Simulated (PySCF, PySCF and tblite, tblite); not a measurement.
# C4H8O2S: a path driven as ring inversion, and NMR exchange, part 4 of 4

PySCF and tblite. Atoms count from 0. Earlier steps stand in the parts before.

### 22 Single-point energy, minimum 1: OPBE/pcSseg-1

What the job is given:

```
{"job": {"kind": "sp", "xc": "OPBE", "basis": "pcSseg-1", "pop": false}, "charge": 0, "multiplicity": 1}
O      0.887437    -2.642054     0.822482
S      0.344112    -1.334131     1.180845
C     -0.980475    -0.945439    -0.059024
C     -1.180948     0.558201    -0.055313
C      0.005516     1.236224    -0.763840
O      1.156006     0.418132    -0.782614
C      1.532646    -0.039032     0.466576
H     -1.872129    -1.483297     0.255768
H     -0.644123    -1.319563    -1.024866
H     -2.108420     0.827649    -0.561745
H     -1.255464     0.897959     0.980667
H      0.238537     2.199114    -0.285539
H     -0.219726     1.413307    -1.817174
H      1.595050     0.767437     1.208281
H      2.491086    -0.546226     0.363651
```

The program printed:

```text
coarse grid: 13104 points
cycle   1  E = -705.3069225654  dE =  1.085e+00  |g| = 1.045e+00  |ddm| = 3.664e+00
cycle   2  E = -702.6349662737  dE =  2.672e+00  |g| = 3.353e+00  |ddm| = 7.170e+00
cycle   3  E = -705.4328137636  dE = -2.798e+00  |g| = 6.007e-01  |ddm| = 6.872e+00
cycle   4  E = -705.5001212190  dE = -6.731e-02  |g| = 3.388e-01  |ddm| = 1.120e+00
cycle   5  E = -705.5235026261  dE = -2.338e-02  |g| = 8.013e-02  |ddm| = 3.898e-01
cycle   6  E = -705.5246868661  dE = -1.184e-03  |g| = 3.634e-02  |ddm| = 9.661e-02
cycle   7  E = -705.5249468370  dE = -2.600e-04  |g| = 1.040e-02  |ddm| = 3.378e-02
cycle   8  E = -705.5249717012  dE = -2.486e-05  |g| = 3.333e-03  |ddm| = 1.668e-02
cycle   9  E = -705.5249740689  dE = -2.368e-06  |g| = 1.025e-03  |ddm| = 3.949e-03
final grid: 121976 points
cycle  10  E = -705.5941558596  dE = -2.427e-05  |g| = 3.444e-02  |ddm| = 6.748e-02
cycle  11  E = -705.5929749614  dE =  1.181e-03  |g| = 8.278e-02  |ddm| = 1.254e-01
cycle  12  E = -705.5943514586  dE = -1.376e-03  |g| = 1.370e-02  |ddm| = 1.018e-01
cycle  13  E = -705.5943887040  dE = -3.725e-05  |g| = 1.642e-03  |ddm| = 1.329e-02
cycle  14  E = -705.5943891334  dE = -4.295e-07  |g| = 8.282e-04  |ddm| = 2.493e-03
cycle  15  E = -705.5943892991  dE = -1.657e-07  |g| = 1.712e-04  |ddm| = 1.339e-03
cycle  16  E = -705.5943893065  dE = -7.450e-09  |g| = 4.639e-05  |ddm| = 2.211e-04
cycle  17  E = -705.5943893070  dE = -4.970e-10  |g| = 9.038e-06  |ddm| = 6.677e-05
converged SCF energy = -705.5943893070
```

Run time: 35 s. Hardware: 1 thread of Arm Neoverse N1, shared host; peak memory 0.49 GiB.

This run: HOMO -5.03 eV, LUMO -0.31 eV; dipole 4.23 D.

Single-point energy, saddle of leg 2: OPBE/pcSseg-1:

What the job is given:

```
{"job": {"kind": "sp", "xc": "OPBE", "basis": "pcSseg-1", "pop": false}, "charge": 0, "multiplicity": 1}
O      0.922113    -2.142078     1.615071
S      0.473993    -0.776444     1.355750
C     -0.935378    -0.930174     0.158193
C     -1.215442     0.406246    -0.527389
C     -0.111956     1.430365    -0.243444
O      1.171862     0.990517    -0.630231
C      1.626138    -0.157769     0.029603
H     -1.789472    -1.290041     0.728938
H     -0.634107    -1.709434    -0.540063
H     -1.290658     0.261126    -1.606517
H     -2.158936     0.827018    -0.178158
H     -0.116410     1.695325     0.823462
H     -0.281042     2.336866    -0.828025
H      2.587589     0.050960     0.512444
H      1.751705    -0.992483    -0.669633
```

The program printed:

```text
coarse grid: 13104 points
cycle   1  E = -705.3027684212  dE =  1.091e+00  |g| = 1.038e+00  |ddm| = 3.686e+00
cycle   2  E = -703.1074015221  dE =  2.195e+00  |g| = 3.157e+00  |ddm| = 6.188e+00
cycle   3  E = -705.4223904764  dE = -2.315e+00  |g| = 6.100e-01  |ddm| = 5.888e+00
cycle   4  E = -705.4984266932  dE = -7.604e-02  |g| = 2.850e-01  |ddm| = 1.023e+00
cycle   5  E = -705.5143693714  dE = -1.594e-02  |g| = 6.978e-02  |ddm| = 3.048e-01
cycle   6  E = -705.5152857130  dE = -9.163e-04  |g| = 2.994e-02  |ddm| = 7.751e-02
cycle   7  E = -705.5154595183  dE = -1.738e-04  |g| = 8.708e-03  |ddm| = 2.625e-02
cycle   8  E = -705.5154770916  dE = -1.757e-05  |g| = 2.745e-03  |ddm| = 1.416e-02
cycle   9  E = -705.5154786554  dE = -1.564e-06  |g| = 8.117e-04  |ddm| = 3.146e-03
final grid: 121976 points
cycle  10  E = -705.5859117355  dE = -3.995e-05  |g| = 3.420e-02  |ddm| = 6.536e-02
cycle  11  E = -705.5848797498  dE =  1.032e-03  |g| = 7.825e-02  |ddm| = 1.174e-01
cycle  12  E = -705.5861050414  dE = -1.225e-03  |g| = 1.362e-02  |ddm| = 9.467e-02
cycle  13  E = -705.5861417422  dE = -3.670e-05  |g| = 1.638e-03  |ddm| = 1.359e-02
cycle  14  E = -705.5861422076  dE = -4.654e-07  |g| = 6.956e-04  |ddm| = 2.240e-03
cycle  15  E = -705.5861423197  dE = -1.121e-07  |g| = 1.694e-04  |ddm| = 1.157e-03
cycle  16  E = -705.5861423272  dE = -7.466e-09  |g| = 4.698e-05  |ddm| = 2.347e-04
cycle  17  E = -705.5861423277  dE = -4.809e-10  |g| = 1.197e-05  |ddm| = 6.496e-05
converged SCF energy = -705.5861423277
```

It took 35 s on 1 thread of Arm Neoverse N1, shared host; peak memory 0.49 GiB.

This run: HOMO -5.29 eV, LUMO -0.34 eV; dipole 3.33 D.

**Single-point energy, minimum 2: OPBE/pcSseg-1**

What the job is given:

```
{"job": {"kind": "sp", "xc": "OPBE", "basis": "pcSseg-1", "pop": false}, "charge": 0, "multiplicity": 1}
O      0.811667    -2.301624    -0.609267
S      0.726284    -1.579211     0.663602
C     -0.957801    -0.795757     0.673114
C     -1.057469     0.089502    -0.552319
C     -0.226573     1.363429    -0.339087
O      0.827350     1.172412     0.587684
C      1.608321     0.063015     0.322098
H     -1.049218    -0.240511     1.603798
H     -1.674169    -1.613851     0.647796
H     -0.678231    -0.483445    -1.403721
H     -2.092883     0.358884    -0.763915
H     -0.834111     2.156816     0.101491
H      0.180189     1.719775    -1.296537
H      2.471137     0.103835     0.986465
H      1.930795    -0.004144    -0.724185
```

The program printed:

```text
coarse grid: 13104 points
cycle   1  E = -705.3141609808  dE =  1.073e+00  |g| = 1.032e+00  |ddm| = 3.654e+00
cycle   2  E = -702.9549915620  dE =  2.359e+00  |g| = 3.205e+00  |ddm| = 6.190e+00
cycle   3  E = -705.4290165945  dE = -2.474e+00  |g| = 6.254e-01  |ddm| = 5.923e+00
cycle   4  E = -705.5061725318  dE = -7.716e-02  |g| = 3.087e-01  |ddm| = 1.069e+00
cycle   5  E = -705.5249236579  dE = -1.875e-02  |g| = 7.341e-02  |ddm| = 3.313e-01
cycle   6  E = -705.5259280648  dE = -1.004e-03  |g| = 3.139e-02  |ddm| = 7.838e-02
cycle   7  E = -705.5261172030  dE = -1.891e-04  |g| = 9.590e-03  |ddm| = 2.956e-02
cycle   8  E = -705.5261388124  dE = -2.161e-05  |g| = 2.678e-03  |ddm| = 1.460e-02
cycle   9  E = -705.5261403410  dE = -1.529e-06  |g| = 8.364e-04  |ddm| = 3.207e-03
final grid: 121976 points
cycle  10  E = -705.5964899015  dE = -5.019e-05  |g| = 3.272e-02  |ddm| = 6.828e-02
cycle  11  E = -705.5955242341  dE =  9.657e-04  |g| = 7.555e-02  |ddm| = 1.081e-01
cycle  12  E = -705.5966667611  dE = -1.143e-03  |g| = 1.318e-02  |ddm| = 8.639e-02
cycle  13  E = -705.5967011347  dE = -3.437e-05  |g| = 1.600e-03  |ddm| = 1.272e-02
cycle  14  E = -705.5967015448  dE = -4.101e-07  |g| = 7.672e-04  |ddm| = 2.382e-03
cycle  15  E = -705.5967016836  dE = -1.388e-07  |g| = 1.708e-04  |ddm| = 1.216e-03
cycle  16  E = -705.5967016911  dE = -7.450e-09  |g| = 4.933e-05  |ddm| = 2.311e-04
cycle  17  E = -705.5967016916  dE = -5.380e-10  |g| = 1.113e-05  |ddm| = 6.202e-05
converged SCF energy = -705.5967016916
```

Run time: 35 s. Hardware: 1 thread of Arm Neoverse N1, shared host; peak memory 0.49 GiB.

Key values: HOMO -5.11 eV, LUMO -0.13 eV; dipole 2.82 D.

### 23 Single-point energy, saddle of leg 3: OPBE/pcSseg-1

What the job is given:

```
{"job": {"kind": "sp", "xc": "OPBE", "basis": "pcSseg-1", "pop": false}, "charge": 0, "multiplicity": 1}
O      1.029340    -2.502803     0.475478
S      0.667772    -1.218929     1.073673
C     -1.056373    -0.839013     0.457490
C     -1.117506     0.217795    -0.626165
C     -0.224371     1.400193    -0.252891
O      1.126104     1.124835    -0.542000
C      1.704010     0.028556     0.106216
H     -1.595813    -0.508325     1.345650
H     -1.454212    -1.797072     0.127833
H     -0.767492    -0.186417    -1.578329
H     -2.149007     0.551218    -0.753806
H     -0.356034     1.657242     0.809601
H     -0.456570     2.276399    -0.861036
H      2.428379     0.384412     0.852201
H      2.221774    -0.588089    -0.633913
```

The program printed:

```text
coarse grid: 13104 points
cycle   1  E = -705.2890561521  dE =  1.073e+00  |g| = 1.060e+00  |ddm| = 3.638e+00
cycle   2  E = -702.5348570992  dE =  2.754e+00  |g| = 3.394e+00  |ddm| = 6.463e+00
cycle   3  E = -705.4057018165  dE = -2.871e+00  |g| = 6.507e-01  |ddm| = 6.201e+00
cycle   4  E = -705.4908025498  dE = -8.510e-02  |g| = 3.206e-01  |ddm| = 1.091e+00
cycle   5  E = -705.5111703129  dE = -2.037e-02  |g| = 7.660e-02  |ddm| = 3.306e-01
cycle   6  E = -705.5122444420  dE = -1.074e-03  |g| = 3.492e-02  |ddm| = 8.210e-02
cycle   7  E = -705.5124814390  dE = -2.370e-04  |g| = 1.075e-02  |ddm| = 3.123e-02
cycle   8  E = -705.5125079874  dE = -2.655e-05  |g| = 3.247e-03  |ddm| = 1.584e-02
cycle   9  E = -705.5125101839  dE = -2.197e-06  |g| = 1.125e-03  |ddm| = 4.071e-03
final grid: 121976 points
cycle  10  E = -705.5821520533  dE = -2.872e-05  |g| = 3.500e-02  |ddm| = 6.965e-02
cycle  11  E = -705.5809829417  dE =  1.169e-03  |g| = 8.252e-02  |ddm| = 1.169e-01
cycle  12  E = -705.5823525795  dE = -1.370e-03  |g| = 1.444e-02  |ddm| = 9.475e-02
cycle  13  E = -705.5823941162  dE = -4.154e-05  |g| = 1.709e-03  |ddm| = 1.350e-02
cycle  14  E = -705.5823946263  dE = -5.100e-07  |g| = 7.604e-04  |ddm| = 2.431e-03
cycle  15  E = -705.5823947652  dE = -1.390e-07  |g| = 1.837e-04  |ddm| = 1.215e-03
cycle  16  E = -705.5823947738  dE = -8.579e-09  |g| = 5.025e-05  |ddm| = 2.397e-04
cycle  17  E = -705.5823947744  dE = -5.625e-10  |g| = 1.253e-05  |ddm| = 7.097e-05
converged SCF energy = -705.5823947744
```

Wall time 33 s (1 thread of Arm Neoverse N1, shared host); peak memory 0.49 GiB.

In short: HOMO -5.15 eV, LUMO -0.43 eV; dipole 3.53 D.

### 24 Second level: OPBE/pcSseg-1 + D3(BJ)

What the job is given:

```
{"job": {"smiles": "O=S1CCCOC1", "charge": 0, "mult": 1, "motion": "ring", "what": "6-membered ring", "atoms": [1, 2, 3, 4, 5, 6], "ring": [1, 2, 3, 4, 5, 6], "study": "path", "level": {"kind": "nmr", "xc": "OPBE", "basis": "pcSseg-1", "wide": true}, "fields": [60, 90, 800], "first": 3, "seed": 617, "kind": "pathvar"}, "charge": 0, "multiplicity": 1}
O      0.884276    -2.520141     1.104127
S      0.340918    -1.176757     1.309223
C     -0.944362    -0.935989    -0.011423
C     -1.243145     0.546374    -0.137400
C     -0.015027     1.313150    -0.629667
O      1.066425     1.243515     0.276452
C      1.562017    -0.038814     0.447896
H     -1.822647    -1.501931     0.295945
H     -0.549998    -1.364492    -0.932941
H     -2.064958     0.708920    -0.837728
H     -1.539826     0.938582     0.837670
H     -0.239234     2.377223    -0.725451
H      0.295906     0.924112    -1.611507
H      2.440703     0.027840     1.089750
H      1.824538    -0.533602    -0.496858
```

The program printed:

```text
stationary points (kcal/mol above the start)
  n  kind          group   xTB      DFT    lowest mode
  0  minimum      C1       0.00     0.00     123.1
  1  saddle       C1      10.03    11.94    -278.6
  2  intermediate C1       3.08     4.11      70.8
  3  saddle       C1       5.82     9.09     -94.9
  4  intermediate C1       1.52     1.84      72.3
  5  saddle       C1       8.32    12.55    -162.8
  6  minimum      C1       0.81    -0.06     119.6

GFN2-xTB energies: T/K, barrier G, reaction G (kcal/mol), k forward, k back (1/s)
 150.00     9.36     0.89     0.0726       1.42
 200.00     9.37     0.90        237   2.25e+03
 250.00     9.40     0.91      3e+04   1.86e+05
 298.15     9.45     0.92   6.72e+05   3.17e+06
 350.00     9.53     0.93   7.22e+06   2.77e+07
 400.00     9.62     0.95   3.92e+07   1.29e+08
 500.00     9.85     0.98   4.04e+08   1.09e+09

PBE0/pcSseg-1 + D3(BJ) energies: T/K, barrier G, reaction G (kcal/mol), k forward, k back (1/s)
 150.00    11.79     0.42   1.92e-05   7.83e-05
 200.00    11.82     0.43      0.439       1.28
 250.00    11.88     0.44        178        430
 298.15    11.95     0.45    8.5e+03   1.82e+04
 350.00    12.05     0.47   1.64e+05   3.21e+05
 400.00    12.16     0.48   1.37e+06    2.5e+06
 500.00    12.42     0.51    2.6e+07   4.36e+07

OPBE/pcSseg-1 + D3(BJ) energies: T/K, barrier G, reaction G (kcal/mol), k forward, k back (1/s)
 150.00    12.05     0.02   7.99e-06   8.56e-06
 200.00    12.09     0.03      0.229      0.246
 250.00    12.14     0.04        106        116
 298.15    12.22     0.05   5.56e+03   6.09e+03
 350.00    12.31     0.07   1.15e+05   1.27e+05
 400.00    12.42     0.08   1.01e+06   1.12e+06
 500.00    12.69     0.12   2.05e+07   2.31e+07
```

Wall time 8.2 min (1 thread of Arm Neoverse N1, shared host); peak memory 0.78 GiB. This counts the runs that the step sums up.

Barriers by level (kcal/mol; entropies in cal/(mol K)). Zero-point and thermal terms come from xTB in every row. ΔG‡ leaves symmetry out; the rate counts one path and all 3 saddles; effective ΔG‡, where given, is the barrier that would give that rate by Eyring's equation alone:

```
                 level    ΔE‡  with zero-point    ΔH‡   ΔS‡  ΔG‡ (298 K)  ΔE of reaction  k at 298 K (1/s)  effective ΔG‡
              GFN2-xTB  10.03             9.43   9.26  -0.6         9.45            0.81           6.7e+05           9.50
PBE0/pcSseg-1 + D3(BJ)  12.29            11.83  11.62  -1.1        11.95            0.34           8.5e+03          12.09
OPBE/pcSseg-1 + D3(BJ)  12.55            12.10  11.88  -1.1        12.22           -0.06           5.6e+03          12.34
```

### 25 What came out

This closing draws on all 4 parts.

| quantity | value |
| --- | --- |
| barrier (PBE0/pcSseg-1 + D3(BJ)) | ΔE‡ 12.3, ΔG‡(298 K) 11.9 kcal/mol |
| barrier (GFN2-xTB) | ΔE‡ 10.0 kcal/mol |
| rate at 298 K | 8.5e+03 s⁻¹ |
| end of the path | 0.3 kcal/mol from the start |

**Reading.** DFT puts the top 12.3 kcal/mol above the start (xTB: 10.0); the rate from the DFT barrier is 8.5e+03 s⁻¹ at 298 K. An error of 1.4 kcal/mol changes that rate tenfold. It was not proven that each saddle links the two ends. OPBE/pcSseg-1 + D3(BJ) moves the barrier from 12.3 to 12.6 kcal/mol.
